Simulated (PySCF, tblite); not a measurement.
# C4H11BrO2Si2: geometry, infrared bands and NMR shifts

What infrared bands and NMR shifts should C4H11BrO2Si2 (`CCO[Si@@H]1CC[Si@@H](Br)O1`) show?

Computed with tblite 0.8.0 and PySCF 2.14.0, with density-fitted response routines of our own, on a single molecule in the gas phase. Atoms count from 0, in the outputs and in this text.

### Step 1. The starting structure

20 atoms, charge 0, multiplicity 1; geometry from: force field or distance geometry start.

Bonds of the start (Å): C0–C1 1.52, C1–O2 1.37, O2–Si3 1.72, Si3–C4 1.87, C4–C5 1.54, C5–Si6 1.89, Si6–Br7 2.21, Si6–O8 1.73, O8–Si3 1.72, C0–H9 1.12, C0–H10 1.12, C0–H11 1.09, C1–H12 1.10, C1–H13 1.11, Si3–H14 1.49, C4–H15 1.11, C4–H16 1.11, C5–H17 1.09, C5–H18 1.10, Si6–H19 1.46.

### Step 2. Optimising the geometry with GFN2-xTB

Job settings and geometry (Å):

```
{"job": {"kind": "relax", "xc": "GFN2-xTB", "basis": "xTB"}, "charge": 0, "multiplicity": 1}
C      3.304800     0.308200    -0.554000
C      2.006100    -0.287800    -0.032000
O      1.169100     0.748300     0.308000
Si    -0.334200     0.177200     0.910800
C     -1.125600    -1.095500    -0.201100
C     -2.583100    -0.613000    -0.298700
Si    -2.259000     1.232100    -0.531800
Br    -4.084100     2.451400    -0.752400
O     -1.384700     1.545100     0.929600
H      3.675200     1.093900     0.154000
H      4.014700    -0.556100    -0.596200
H      3.167600     0.745600    -1.541500
H      1.562200    -0.932400    -0.804800
H      2.236500    -0.835900     0.905300
H     -0.173800    -0.349200     2.291200
H     -1.103000    -2.110900     0.237600
H     -0.662500    -1.009900    -1.206700
H     -3.133900    -1.056800    -1.128700
H     -3.015400    -0.779300     0.695600
H     -1.282100     1.335500    -1.606600
```

Command:

```bash
$ OMP_NUM_THREADS=1 python probes_run.py task.json out
```

This one command runs all jobs of the session in turn.

Standard output:

```text
step      E/eV     max force
  0    -816.39952    3.362
  1    -816.83246    1.753
  2    -816.98651    1.011
  3    -817.03706    0.607
  4    -817.10324    0.562
  5    -817.12923    0.546
  6    -817.18501    0.535
  7    -817.22366    0.603
  8    -817.26650    0.524
  9    -817.29840    0.490
 10    -817.32730    0.322
 11    -817.35308    0.469
 12    -817.38480    0.499
 13    -817.41696    0.368
 14    -817.43952    0.369
 15    -817.45864    0.426
 16    -817.48291    0.403
 17    -817.50922    0.443
 18    -817.53073    0.361
 19    -817.54541    0.246
 20    -817.55714    0.222
 21    -817.56830    0.300
 22    -817.58048    0.345
 23    -817.59186    0.261
 24    -817.60043    0.203
 25    -817.60740    0.225
 26    -817.61449    0.203
 27    -817.62122    0.186
 28    -817.62609    0.171
 29    -817.62958    0.124
 30    -817.63201    0.121
 31    -817.63442    0.091
 32    -817.63643    0.111
 33    -817.63848    0.117
 34    -817.64028    0.119
 35    -817.64208    0.115
 36    -817.64377    0.092
 37    -817.64537    0.103
 38    -817.64698    0.119
 39    -817.64880    0.092
 40    -817.65080    0.106
 41    -817.65285    0.123
 42    -817.65489    0.126
 43    -817.65702    0.140
 44    -817.65910    0.098
 45    -817.66075    0.084
 46    -817.66187    0.072
 47    -817.66285    0.082
 48    -817.66410    0.093
 49    -817.66558    0.089
 50    -817.66694    0.091
 51    -817.66798    0.073
 52    -817.66897    0.068
 53    -817.67015    0.076
 54    -817.67149    0.079
 55    -817.67278    0.075
 56    -817.67415    0.076
 57    -817.67550    0.070
 58    -817.67700    0.088
 59    -817.67883    0.105
 60    -817.68088    0.095
 61    -817.68264    0.077
 62    -817.68355    0.103
 63    -817.68435    0.092
 64    -817.68513    0.064
 65    -817.68636    0.060
 66    -817.68735    0.072
 67    -817.68866    0.085
 68    -817.68971    0.084
 69    -817.69079    0.068
 70    -817.69195    0.069
 71    -817.69338    0.086
 72    -817.69487    0.091
 73    -817.69646    0.101
 74    -817.69792    0.088
 75    -817.69935    0.082
 76    -817.70098    0.083
 77    -817.70277    0.086
 78    -817.70491    0.098
 79    -817.70755    0.143
 80    -817.71079    0.159
 81    -817.71375    0.124
 82    -817.70979    0.339
 83    -817.71644    0.139
 84    -817.71714    0.071
 85    -817.71817    0.061
 86    -817.71909    0.061
 87    -817.71979    0.060
 88    -817.72079    0.050
 89    -817.72126    0.051
 90    -817.72180    0.042
 91    -817.72220    0.041
 92    -817.72253    0.044
 93    -817.72275    0.035
 94    -817.72289    0.022
 95    -817.72298    0.018
 96    -817.72305    0.023
 97    -817.72313    0.023
 98    -817.72321    0.023
 99    -817.72328    0.019
100    -817.72335    0.021
101    -817.72341    0.018
102    -817.72346    0.015
103    -817.72351    0.014
104    -817.72356    0.016
105    -817.72360    0.018
106    -817.72364    0.014
107    -817.72368    0.013
108    -817.72373    0.014
109    -817.72379    0.023
110    -817.72386    0.026
111    -817.72396    0.021
112    -817.72406    0.019
113    -817.72412    0.016
114    -817.72416    0.017
115    -817.72419    0.015
116    -817.72423    0.010
117    -817.72426    0.011
118    -817.72429    0.012
119    -817.72431    0.013
120    -817.72433    0.010
```

The steps of the relaxation: (not every step is listed)

```
step  energy from step 0 (eV)  largest force (eV/Å)
   0                   0.0000                3.3621
   1                  -0.4329                1.7534
   2                  -0.5870                1.0107
   3                  -0.6375                0.6070
   4                  -0.7037                0.5618
   5                  -0.7297                0.5459
   6                  -0.7855                0.5354
   7                  -0.8241                0.6032
   8                  -0.8670                0.5242
  18                  -1.1312                0.3613
  28                  -1.2266                0.1708
  38                  -1.2475                0.1191
  48                  -1.2646                0.0929
  58                  -1.2775                0.0885
  68                  -1.2902                0.0836
  78                  -1.3054                0.0978
  88                  -1.3213                0.0499
  98                  -1.3237                0.0228
 108                  -1.3242                0.0141
 115                  -1.3247                0.0150
 116                  -1.3247                0.0103
 117                  -1.3247                0.0108
 118                  -1.3248                0.0124
 119                  -1.3248                0.0128
 120                  -1.3248                0.0103
```

Distances of close pairs at the start and the end, largest changes first:

```csv
bond,before (Å),after (Å),change (Å)
O2–Si3,1.717,1.604,-0.114
Si6–O8,1.731,1.619,-0.113
Si3–O8,1.725,1.631,-0.094
Si3–C4,1.866,1.907,+0.041
C0–H9,1.121,1.086,-0.034
C0–H10,1.119,1.086,-0.033
Si3–H14,1.486,1.460,-0.026
C1–O2,1.375,1.398,+0.023
```

The end geometry stands in the next job.

### Step 3. Harmonic vibrations with GFN2-xTB

Job settings and geometry (Å):

```
{"job": {"kind": "ir", "xc": "GFN2-xTB", "basis": "xTB"}, "charge": 0, "multiplicity": 1}
C      3.600865     0.249671    -0.384208
C      2.351179    -0.389810     0.196578
O      1.235847     0.390886    -0.121308
Si    -0.241742     0.200555     0.472686
C     -1.314807    -1.152991    -0.335746
C     -2.737119    -0.584193    -0.445881
Si    -2.550052     1.299092    -0.594077
Br    -3.856364     2.294866     0.863318
O     -1.036084     1.519835    -0.065198
H      3.722369     1.250593     0.020356
H      4.473706    -0.347401    -0.136127
H      3.511702     0.322953    -1.464544
H      2.210448    -1.399611    -0.207405
H      2.433475    -0.475316     1.285888
H     -0.303831     0.203497     1.931208
H     -1.326281    -2.110856     0.185157
H     -0.929158    -1.352380    -1.340547
H     -3.286731    -1.040979    -1.269387
H     -3.293058    -0.822939     0.464951
H     -2.669511     1.955208    -1.878144
```

Standard output:

```text
mode    cm-1     km/mol
  1      15.0      0.70
  2      36.0      3.36
  3      61.5      0.02
  4      90.1      1.48
  5     102.2      8.25
  6     161.2      2.91
  7     180.8      3.70
  8     212.3      2.92
  9     223.3      6.73
 10     274.0     28.93
 11     330.6      8.43
 12     357.0     34.17
 13     410.0      2.87
 14     479.6     25.13
 15     577.9     46.58
 16     631.7     63.25
 17     659.9    148.47
 18     689.3    108.34
 19     716.8    272.88
 20     735.1    126.86
 21     774.9     54.39
 22     803.4     79.01
 23     819.7    232.14
 24     827.5     19.66
 25     833.4     25.95
 26     969.5    521.30
 27    1022.1     90.23
 28    1042.4      9.06
 29    1060.3     49.04
 30    1101.2     20.35
 31    1140.7      7.19
 32    1147.5      9.69
 33    1174.5    332.15
 34    1257.8      9.02
 35    1268.6      1.93
 36    1280.6      8.26
 37    1349.6     12.11
 38    1399.5     13.72
 39    1471.8      3.94
 40    1472.8      0.74
 41    1487.8      9.22
 42    1491.7      4.45
 43    1495.5      0.41
 44    2297.5    224.78
 45    2396.1    278.36
 46    2894.5     53.19
 47    2923.9     55.80
 48    2936.5     11.58
 49    2950.3     64.61
 50    2980.4     34.90
 51    2987.9     18.99
 52    3048.2     22.86
 53    3050.7     21.75
 54    3054.9     20.82
```

The strongest bands and the atoms that carry them (share of the mass-weighted mode):

```csv
cm⁻¹,km/mol,atoms
660,148.5,H19 68 %
717,272.9,"C4 24 %, Si6 18 %, C5 12 %, H19 12 %"
735,126.9,H14 72 %
820,232.1,"Si3 20 %, O8 19 %, Si6 12 %"
970,521.3,"O8 72 %, Si6 14 %"
1174,332.1,"O2 51 %, C1 34 %"
2298,224.8,H14 97 %
2396,278.4,H19 97 %
```

### Step 4. NMR shieldings: PBE0/pcSseg-1

Settings changed since step 3:

```diff
@@ -1,2 +1,2 @@
-{"job": {"kind": "ir", "xc": "GFN2-xTB", "basis": "xTB"}, "charge": 0, "multiplicity": 1}
+{"job": {"kind": "nmr", "xc": "PBE0", "basis": "pcSseg-1"}, "charge": 0, "multiplicity": 1}
 C      3.600865     0.249671    -0.384208
```

Method: GIAO PBE0/pcSseg-1 NMR shielding, non-relativistic, gas phase.

Standard output:

```text
coarse grid: 78432 points
cycle   1  E = -3461.3886310350  dE =  9.049e-02  |g| = 1.225e+00  |ddm| = 4.212e+00
cycle   2  E = -3461.0834917971  dE =  3.051e-01  |g| = 1.664e+00  |ddm| = 2.204e+00
cycle   3  E = -3461.5784968788  dE = -4.950e-01  |g| = 2.781e-01  |ddm| = 1.683e+00
cycle   4  E = -3461.5908594358  dE = -1.236e-02  |g| = 8.453e-02  |ddm| = 2.539e-01
cycle   5  E = -3461.5924329355  dE = -1.573e-03  |g| = 2.239e-02  |ddm| = 8.640e-02
cycle   6  E = -3461.5925340550  dE = -1.011e-04  |g| = 5.911e-03  |ddm| = 2.219e-02
cycle   7  E = -3461.5925401372  dE = -6.082e-06  |g| = 1.981e-03  |ddm| = 5.637e-03
final grid: 163272 points
cycle   8  E = -3461.5925343880  dE =  8.075e-07  |g| = 2.969e-03  |ddm| = 3.841e-03
cycle   9  E = -3461.5925320908  dE =  2.297e-06  |g| = 4.686e-03  |ddm| = 5.512e-03
cycle  10  E = -3461.5925359470  dE = -3.856e-06  |g| = 2.413e-04  |ddm| = 3.432e-03
cycle  11  E = -3461.5925359586  dE = -1.164e-08  |g| = 2.040e-05  |ddm| = 2.127e-04
cycle  12  E = -3461.5925359587  dE = -9.913e-11  |g| = 6.555e-06  |ddm| = 2.264e-05
converged SCF energy = -3461.5925359587

GIAO shielding tensors (ppm)
atom      isotropic    diamagn.    paramagn.     s11        s22        s33       span
  0 C      166.797     245.630     -78.833    149.127    165.030    186.234     37.107
  1 C      127.758     243.798    -116.040    100.469    114.479    168.326     67.857
  2 O      277.403     401.303    -123.900    243.421    261.496    327.292     83.871
  3 Si     359.145     883.838    -524.694    315.981    365.337    396.116     80.135
  4 C      174.585     259.565     -84.981    165.879    177.278    180.598     14.718
  5 C      168.353     254.098     -85.744    149.186    169.213    186.661     37.476
  6 Si     335.485     878.541    -543.055    297.964    339.414    369.078     71.114
  7 Br    2523.879    3124.412    -600.534   2230.122   2508.877   2832.637    602.515
  8 O      229.348     401.766    -172.417    176.279    222.482    289.284    113.005
  9 H       30.116      28.439       1.678     26.250     28.662     35.437      9.187
 10 H       30.720      26.190       4.530     26.634     27.577     37.948     11.314
 11 H       30.118      29.063       1.054     26.170     28.814     35.369      9.198
 12 H       27.851      31.557      -3.706     21.782     28.939     32.831     11.049
 13 H       27.752      30.501      -2.749     22.229     28.214     32.814     10.585
 14 H       26.533      32.091      -5.557     22.622     25.293     31.685      9.063
 15 H       30.614      33.838      -3.225     25.072     29.026     37.742     12.670
 16 H       31.024      35.510      -4.485     25.608     29.510     37.955     12.347
 17 H       30.084      28.837       1.247     24.674     28.673     36.905     12.230
 18 H       30.475      30.235       0.240     25.133     30.103     36.190     11.057
 19 H       26.005      27.710      -1.705     21.372     24.217     32.428     11.056
```

It took 2.5 min on 1 thread of Intel Xeon at 2.50GHz, shared host; peak memory 1.1 GiB.

Shifts follow as δ = σ(reference) − σ, with reference shieldings (ppm) from runs at the same level and on the same kind of geometry: ¹H TMS 31.72, ¹³C TMS 186.9, ²⁹Si TMS 349.2, ¹⁷O H2O 336.1, ⁷⁹Br HBr 2622. The references are single molecules in the gas phase, so shifts against H2O, NH3, PH3, H3PO4 or CFCl3 are not on the usual liquid scales and can be off by tens of ppm. Atoms listed in one row are averaged.

```
       atoms                                                     environment  σ (ppm)  δ (ppm)  δ scaled to CDCl3
          C1                                             sp3 CH2 bonded to O    127.8     59.2               55.8
          C0                                                   methyl carbon    166.8     20.1               17.7
          C5                                            sp3 CH2 bonded to Si    168.4     18.6               16.2
          C4                                            sp3 CH2 bonded to Si    174.6     12.3               10.1
         H19  hydrogen on a silicon bonded to C, Br, O, in a 5-membered ring    26.01     5.71                  –
         H14    hydrogen on a silicon bonded to C, 2 O, in a 5-membered ring    26.53     5.18                  –
         H13                              hydrogen on an sp3 CH2 bonded to O    27.75     3.96               3.84
         H12                              hydrogen on an sp3 CH2 bonded to O    27.85     3.87               3.75
         H17                             hydrogen on an sp3 CH2 bonded to Si    30.08     1.63               1.64
H9, H10, H11                                     hydrogen on a methyl carbon    30.32     1.40               1.42
         H18                             hydrogen on an sp3 CH2 bonded to Si    30.48     1.24               1.28
         H15                             hydrogen on an sp3 CH2 bonded to Si    30.61     1.10               1.15
         H16                             hydrogen on an sp3 CH2 bonded to Si    31.02     0.69               0.76
          O8                     oxygen bonded to 2 Si, in a 5-membered ring    229.3    106.7                  –
          O2                                          oxygen bonded to C, Si    277.4     58.7                  –
         Si6             silicon bonded to C, Br, O, H, in a 5-membered ring    335.5     13.7                  –
         Si3               silicon bonded to C, 2 O, H, in a 5-membered ring    359.1    -10.0                  –
         Br7                                            bromine bonded to Si     2524       98                  –
```

The scaled column applies a straight-line fit of computed shieldings to shifts measured in CDCl3, with any fitted terms for Cl, Br or S neighbours (root-mean-square error 0.16 ppm for H, 1.9 ppm for C).

The run also stored atomic charges by several schemes (e):

```csv
atoms,Mulliken,IAO,Hirshfeld,ESP fit
C0,-0.27,-0.42,-0.12,-0.42
C1,0.02,-0.04,0.01,0.46
O2,-0.60,-0.63,-0.21,-0.50
Si3,1.07,1.33,0.46,0.70
C4,-0.58,-0.58,-0.17,-0.23
C5,-0.56,-0.56,-0.16,0.00
Si6,1.04,1.07,0.40,0.15
Br7,-0.39,-0.27,-0.12,-0.14
O8,-0.70,-0.88,-0.31,-0.36
```

Mayer bond orders: C0–C1 1.07, C1–O2 0.88, O2–Si3 1.04, Si3–C4 0.88, C4–C5 1.01, C5–Si6 0.92, Si6–Br7 0.93, Si6–O8 0.99, O8–Si3 0.94.

Ring of atoms Si3, C4, C5, Si6, O8: NICS(0) -4.2, NICS(1) -2.7, NICS(1)zz -0.7 ppm (means of both faces).

### Step 5. Results

| quantity | value |
| --- | --- |
| strongest single infrared mode (GFN2-xTB) | 970 cm⁻¹, 521 km/mol |
| zero-point energy (GFN2-xTB) | 93.1 kcal/mol |
| ¹³C shifts against TMS (PBE0/pcSseg-1) | 59.2, 20.1, 18.6, 12.3 ppm |
| ¹H shifts against TMS (PBE0/pcSseg-1, means over atoms taken as alike) | 5.71, 5.18, 3.96, 3.87, 1.63, 1.40, 1.24, 1.10, 0.69 ppm |
| ¹⁷O shifts against H2O (PBE0/pcSseg-1) | 106.7, 58.7 ppm |
| ²⁹Si shifts against TMS (PBE0/pcSseg-1) | 13.7, -10.0 ppm |
| ⁷⁹Br shifts against HBr (PBE0/pcSseg-1) | 98 ppm |

Relaxing lowered the energy by 1.325 eV in 120 steps; the close pair that moved most is O2–Si3, from 1.717 to 1.604 Å. All 54 modes are real, so the xTB geometry is a minimum. The strongest single mode, at 970 cm⁻¹, moves mainly O8. Unscaled tight-binding wavenumbers are off by several per cent, some by more. Its intensities can rank the bands wrongly. At PBE0/pcSseg-1: The largest span, 603 ppm, is at Br7, where the paramagnetic term is -601 ppm. Spin-orbit coupling is left out, which matters for shieldings and couplings at and beside the heavy atoms.
